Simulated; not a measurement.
# Fe2Ni: what a guessed cell relaxes into

Aim: relax a trial structure of Fe2Ni and see where it ends.

Program: an electronic-structure code. Level of theory: DFT PBE, scalar-relativistic, plane waves, PAW. These are calculated values, not measurements.

1 further run of the same task is left out (it didn't finish).

## 1. The starting structure

Symmetry: Cmmm, No. 65, orthorhombic system. The conventional cell has a = 4.140 Å, b = 4.847 Å, c = 3.873 Å, α = 90.00°, β = 90.00°, γ = 90.00°. Around Fe (site symmetry 2/m) lie 2 Fe at 2.07 Å. Ni (site symmetry mmm) has 8 Fe at 2.51 Å as nearest neighbours.

Coordinates:

```xyz
3
Lattice="2.0698 -2.4236 0.0000 2.0698 2.4236 0.0000 0.0000 0.0000 3.8730" Properties=species:S:1:pos:R:3 pbc="T T T"
Fe    1.0349    1.2118    1.9365
Fe    1.0349   -1.2118    1.9365
Ni    2.0698    0.0000    0.0000
```

A structure generator made this guess: random cell by space group and Wyckoff sites (Cmmm, No. 65). The dimensions are guesses.

## 2. The guess as it stands, on a coarse mesh

input.yaml

```yaml
crystal:
  lattice:
    - [2.06982397, -2.42359345, 0.0]
    - [2.06982397, 2.42359345, 0.0]
    - [0.0, 0.0, 3.87300468]
  atoms:
    - { symbol: Fe, position: [0.0, 0.5, 0.5], spin: -4.0 }
    - { symbol: Fe, position: [0.5, 0.0, 0.5], spin: -4.0 }
    - { symbol: Ni, position: [0.5, 0.5, 0.0], spin: -2.0 }
basis:
  ecutwfc: 420
kpoints:
  mp_grid: { grid: [6, 6, 4] }
hamiltonian:
  xc: pbe
scf:
  occupations: { method: gaussian, width: 0.1 }
  lower_state_search: "off"
output:
  forces: true
  stress: true
  eigenvalues: true
  populations: true
magnetization:
  spin_polarized: true
```

Started as:

```
> dft run input.yaml --threads 4 --pin off --max-ram 8192MiB --backend cpu --events-out ev --progress --plain --runs-dir out
```

Standard output:

```text
Warning: RAYON_NUM_THREADS=4 ignored (pool sized by the plan → 4); use --threads N
Engine: dft, aarch64-unknown-linux-gnu
Pseudopotentials: kind: paw
Pseudopotential: Fe, paw, valence charge 16, recommended cutoff 420 eV (normal), Fe.paw
Pseudopotential: Ni, paw, valence charge 18, recommended cutoff 420 eV (normal), Ni.paw
Functional definition: PBE
  parameter kappa = 0.804
  parameter beta = 0.06672455060314922
  exchange = pbe_x(kappa = kappa, mu = beta*pi^2/3)
  correlation = pbe_c(beta = beta)
Crystal: 3 atoms, lattice volume = 38.857 Å³
Basis set: ecut = 420 eV, 775 PW (Γ), exchange–correlation on 48×48×54 points (8 copies of the dense FFT grid, shifted against one another)
Bands: 36, of which v1, the nominal top of the filled ones, is band 25 counted from 1 (24 counted from 0)
Symmetry: 8 space group operations
Space group: Cmmm (ITA 65), of the structure as read, at distance tolerance 3.4e-5 Å
Magnetic group: BNS 65.481 (UNI 579), of the structure as read, at distance tolerance 3.4e-5 Å
k-points: 39 of 144
Non-local potential: Fe, projectors of the file, l = 0: 3, l = 1: 2, l = 2: 3, l = 3: 1
Non-local potential: Ni, projectors of the file, l = 0: 3, l = 1: 2, l = 2: 3, l = 3: 1
PAW form: soft (Blöchl's): semilocal exchange-correlation on the pseudo side does not see the compensation charge
PAW one-centre angular grid: Fe, 590 points (default); XC on 64 Gauss nodes
PAW one-centre angular grid: Ni, 590 points (default); XC on 64 Gauss nodes
Initial density: superposition of atomic densities (chi_scale 0.1, normalization cell)
Starting moments: Σ|m| = 10 μB on 3 of 3 sites
Initial wavefunctions: pseudopotential atomic-orbital guess
Functional: x = pbe(κ = 0.804, μ = 0.2195149727645171), c = pbe(β = 0.06672455060314922)
iter 1 solved again at ethr=2.05e-3 eV; its pass at ethr=3.10e-3 eV (dr2=1.02e0 eV) is discarded
SCF iter   1: F=—  HF=-14797.452343 eV  |F-HF|=—  |Δ(HF+E_count)|=         —  Δρ=1.14e-1 (↑1.14e-1 ↓8.66e-2)  dr2=1.03e0  dr2_m=3.40e0  M=-6.563 μB ∫|m|=6.736 μB  β_m=0.30  ethr=2.05e-3  ⟨swp⟩=1.2  Hψ=13407  notcnv=0
Mixer restart at iter 1: flushing history
preconditioner: auto → Kerker (q_TF=auto, 2.845 Å⁻¹)  [metal: Δε(μ)=0.028 eV  Ē_g=10.073 eV  σ=0.100 eV  W_gap=0.16  n_scr=16 (ndim 8)  ℏωp=30.4 eV  f_vac=0.000  D(μ)=3.71/eV (n_scr^D=44)]
spin=Collinear: Kerker preconditioning applied to the charge; magnetization (m = ρ↑ − ρ↓) channel mixes plain (no charge-response kernel on spin).
spin-set hold released at iteration 1 (the charge has settled, or the pull on large starting moments outlasts its swing): the magnetisation degrees of freedom join the quasi-Newton model from the next iteration; the mixer history was flushed
SCF iter   2: F=—  HF=-14797.702435 eV  |F-HF|=—  |Δ(HF+E_count)|=   2.50e-1  Δρ=7.80e-2 (↑7.80e-2 ↓6.88e-2)  dr2=5.81e-1  dr2_m=1.81e0  M=-6.506 μB ∫|m|=6.690 μB  β_m=0.65  ethr=2.05e-3  ⟨swp⟩=2.1  Hψ=3640  notcnv=0
SCF iter   3: F=—  HF=-14798.160864 eV  |F-HF|=—  |Δ(HF+E_count)|=   4.58e-1  Δρ=5.21e-2 (↑5.21e-2 ↓1.74e-2)  dr2=7.53e-1  dr2_m=2.82e-1  M=-5.688 μB ∫|m|=5.955 μB  β_m=0.57  ethr=1.16e-3  ⟨swp⟩=2.4  Hψ=4831  notcnv=0  defer=53
SCF iter   4: F=—  HF=-14798.215549 eV  |F-HF|=—  |Δ(HF+E_count)|=   5.47e-2  Δρ=7.57e-2 (↑7.57e-2 ↓2.21e-2)  dr2=3.10e0  dr2_m=3.29e-1  M=-5.626 μB ∫|m|=5.884 μB  β_m=0.37  ethr=1.16e-3  ⟨swp⟩=2.4  Hψ=4728  notcnv=0  defer=248  recentre
SCF iter   5: F=—  HF=-14798.101924 eV  |F-HF|=—  |Δ(HF+E_count)|=   1.14e-1  Δρ=2.02e-2 (↑2.02e-2 ↓1.70e-2)  dr2=5.09e-2  dr2_m=1.07e-1  M=-5.437 μB ∫|m|=5.715 μB  β_m=0.60  ethr=1.16e-3  ⟨swp⟩=2.1  Hψ=3640  notcnv=0  defer=250
SCF iter   6: F=—  HF=-14798.138406 eV  |F-HF|=—  |Δ(HF+E_count)|=   3.65e-2  Δρ=2.41e-2 (↑2.41e-2 ↓6.88e-3)  dr2=3.02e-1  dr2_m=3.09e-2  M=-5.040 μB ∫|m|=5.304 μB  β_m=0.69  ethr=1.02e-4  ⟨swp⟩=2.0  Hψ=4842  notcnv=0  defer=251
SCF iter   7: F=—  HF=-14798.132341 eV  |F-HF|=—  |Δ(HF+E_count)|=   6.07e-3  Δρ=6.86e-3 (↑6.86e-3 ↓4.75e-3)  dr2=9.87e-3  dr2_m=8.96e-3  M=-4.943 μB ∫|m|=5.188 μB  β_m=0.84  ethr=1.02e-4  ⟨swp⟩=2.2  Hψ=3506  notcnv=0  defer=251
SCF iter   8: F=—  HF=-14798.135862 eV  |F-HF|=—  |Δ(HF+E_count)|=   3.52e-3  Δρ=3.53e-3 (↑2.03e-3 ↓3.53e-3)  dr2=1.06e-3  dr2_m=2.48e-3  M=-4.842 μB ∫|m|=5.065 μB  β_m=0.92  ethr=1.97e-5  ⟨swp⟩=1.9  Hψ=3300  notcnv=0  defer=251
SCF iter   9: F=—  HF=-14798.136691 eV  |F-HF|=—  |Δ(HF+E_count)|=   8.30e-4  Δρ=3.00e-3 (↑3.00e-3 ↓2.66e-3)  dr2=6.58e-3  dr2_m=1.14e-3  M=-4.781 μB ∫|m|=4.998 μB  β_m=0.87  ethr=2.12e-6  ⟨swp⟩=2.2  Hψ=4279  notcnv=0  defer=251
SCF iter  10: F=—  HF=-14798.136591 eV  |F-HF|=—  |Δ(HF+E_count)|=   9.99e-5  Δρ=9.47e-4 (↑9.47e-4 ↓8.05e-4)  dr2=5.67e-4  dr2_m=1.12e-4  M=-4.752 μB ∫|m|=4.963 μB  β_m=0.93  ethr=2.12e-6  ⟨swp⟩=2.2  Hψ=3602  notcnv=0  defer=251
SCF iter  11: F=—  HF=-14798.136598 eV  |F-HF|=—  |Δ(HF+E_count)|=   6.39e-6  Δρ=7.21e-4 (↑7.21e-4 ↓3.16e-4)  dr2=3.07e-4  dr2_m=2.43e-5  M=-4.763 μB ∫|m|=4.976 μB  β_m=0.93  ethr=1.13e-6  ⟨swp⟩=1.4  Hψ=2709  notcnv=0  defer=251
SCF iter  12: F=—  HF=-14798.136584 eV  |F-HF|=—  |Δ(HF+E_count)|=   1.39e-5  Δρ=2.82e-4 (↑2.70e-4 ↓2.82e-4)  dr2=6.90e-5  dr2_m=9.61e-6  M=-4.758 μB ∫|m|=4.971 μB  β_m=0.96  ethr=6.15e-7  ⟨swp⟩=1.1  Hψ=2564  notcnv=0  defer=251
SCF iter  13: F=—  HF=-14798.136597 eV  |F-HF|=—  |Δ(HF+E_count)|=   1.31e-5  Δρ=7.11e-5 (↑4.55e-5 ↓7.11e-5)  dr2=3.15e-6  dr2_m=4.55e-7  M=-4.757 μB ∫|m|=4.970 μB  β_m=0.98  ethr=1.38e-7  ⟨swp⟩=1.0  Hψ=2557  notcnv=0  defer=251
SCF iter  14: F=—  HF=-14798.136597 eV  |F-HF|=—  |Δ(HF+E_count)|=   6.65e-8  Δρ=2.42e-5 (↑2.42e-5 ↓1.05e-5)  dr2=3.58e-7  dr2_m=2.73e-8  M=-4.757 μB ∫|m|=4.969 μB  β_m=0.96  ethr=6.30e-9  ⟨swp⟩=1.6  Hψ=2822  notcnv=0  defer=251
SCF iter  15: F=-14798.136597 eV  HF=-14798.136597 eV  |F-HF|=2.11e-8  |Δ(HF+E_count)|=   6.06e-9  Δρ=5.90e-6 (↑4.57e-6 ↓5.90e-6)  dr2=3.19e-8  dr2_m=1.78e-9  M=-4.757 μB ∫|m|=4.970 μB  ethr=2.00e-10  ⟨swp⟩=8.1  Hψ=13011  notcnv=0
SCF 1 converged in 15 iterations: F = -14798.136597 eV  dr2 = 3.19e-8
SCF converged after 15 iterations
Magnetization: -4.7571 μB (22.6214 up, 27.3786 down)
Absolute magnetization: 4.9708 μB (∫|ρ↑−ρ↓|, with the PAW one-centre terms)
Spin contamination: 0.0804 ħ² per cell (⟨S²⟩ above its minimum at these occupations)
Per-site moments (μB) at R_I (Å): [(-1.9557796172937252, 0.8538023876249999), (-1.955779617293725, 0.8538023876249999), (-0.6695675927612244, 1.034506531343602)]
Free energy (F): -14798.136597 eV
Harris-Foulkes:  -14798.136597 eV  (|F-HF|=2.11e-8)
Internal energy: -14798.113515 eV  (E = F + TS)
E sigma→0 (E₀):  -14798.125056 eV
Entropy (-TS):   -0.023082 eV (-7.694 meV/atom)
Fermi energy:    15.385864 eV
--- Per-component energies (eV) ---
  E_band       = -858.538711
  E_kinetic    = 988.516098
  E_local      = -8803.676433  (includes V_loc(G=0)·N_el)
  E_nonlocal   = 1078.543264
  E_hartree    = 3711.462693
  E_xc         = -319.289630
  E_vxc        = -411.207947  (∫ρ·V_xc dr)
  E_paw        = -4368.101634  (= ΣΔE_a)
  E_vpaw       = -1133.639709  (= ΣTr[D̂ρ^β])
  E_aug_tail   = 0.002207  (compensation charges beyond the density's cutoff)
  E_ewald      = -7085.570081
  E_smearing   = -0.023082  (= −TS)
  E_closure    = 0.000000  (closes the sum)
  Σ components = -14798.136597   (vs F -14798.136597, Δ=0.00e0)
--- Forces (eV/Å), atoms counted from 1 ---
  atom   1  Fe     0.00000000     0.00000000     0.00000000
  atom   2  Fe     0.00000000     0.00000000     0.00000000
  atom   3  Ni     0.00000000     0.00000000     0.00000000
  max |Σ_I F_I| component: 1.26e-29 eV/Å
--- Stress (GPa, compression-positive) ---
       34.640677       0.000000       0.000000
        0.000000      -2.812868       0.000000
        0.000000       0.000000      -4.949467
  P = ⅓ Tr σ = 8.9594 GPa (89.594 kbar)
--- Band table (eV; the first three rows and the last of 78) ---
  k-point 0 ↑: bands = ["-87.1244", "-70.4396", "-70.1479", "-47.7119", "-47.4762", "-47.4150", "-37.4117", "-36.4003", "-36.3396", "-36.2244", "-36.1293", "-36.0286", "7.5878", "11.1152", "11.9593", "12.3958", "12.4369", "13.2535", "13.3340", "14.8691", "15.2906", "15.3723", "16.5876", "16.9056", "17.1210", "17.2609", "17.5717", "18.0740", "18.7105", "22.3967", "22.4024", "23.9162", "28.7324", "29.2953", "31.3736", "32.9836"]
  k-point 1 ↑: bands = ["-87.1243", "-70.4397", "-70.1478", "-47.7115", "-47.4761", "-47.4150", "-37.4119", "-36.4004", "-36.3416", "-36.2245", "-36.1299", "-36.0286", "8.2256", "11.3219", "11.8417", "12.3283", "12.7121", "13.5599", "13.5848", "14.6850", "14.8237", "14.8804", "15.5399", "15.8724", "16.5974", "17.0302", "17.5153", "18.0759", "18.6946", "23.6559", "23.6614", "27.0217", "28.7068", "28.7672", "30.3057", "30.5652"]
  k-point 2 ↑: bands = ["-87.1243", "-70.4397", "-70.1478", "-47.7111", "-47.4759", "-47.4148", "-37.4121", "-36.4006", "-36.3436", "-36.2246", "-36.1304", "-36.0286", "9.4407", "10.8150", "11.6777", "12.2173", "13.3215", "13.8833", "14.0564", "14.0656", "14.1637", "14.7150", "14.7505", "14.9299", "16.4039", "16.7459", "17.4841", "18.0781", "18.6812", "25.6635", "25.7542", "27.5584", "27.8976", "28.2991", "28.6661", "29.9599"]
  k-point 38 ↓: bands = ["-87.9774", "-72.7679", "-72.5742", "-48.6116", "-48.3743", "-48.1153", "-39.4224", "-38.9578", "-38.8681", "-38.7413", "-38.4817", "-38.0484", "10.2981", "10.5908", "10.8611", "11.9015", "11.9715", "12.9324", "12.9749", "13.8232", "14.1564", "14.2679", "14.8486", "14.8870", "15.1292", "15.2094", "15.5219", "15.9439", "16.6952", "17.9513", "19.0197", "21.4852", "21.7217", "24.5368", "24.9507", "35.1234"]
--- Löwdin populations: 3 sites ---
  site symbol       q [e]    m [muB]
     0     Fe     15.8409    -2.1127
     1     Fe     15.8409    -2.1127
     2     Ni     17.7851    -0.6301
  spilling = 0.010660 (of n_electrons = 50.000000)
```

It took 3.4 s on 4 threads of Arm Neoverse V1, shared host; peak memory 0.39 GiB.

By site:

| atom | moment in the atom's sphere (μB) | Löwdin electrons |
| --- | --- | --- |
| Fe1 | -1.96 | 15.84 |
| Fe2 | -1.96 | 15.84 |
| Ni3 | -0.67 | 17.79 |

The Löwdin counts miss 0.53 of the 50 electrons, which the atomic orbitals do not span, so they are no charges.

The probe gives pressure 9.0 GPa, largest force 0.00 eV/Å, gap on this mesh none (metal). A cheap, loose relaxation comes first.

(Part 1 of 4 ends here.)
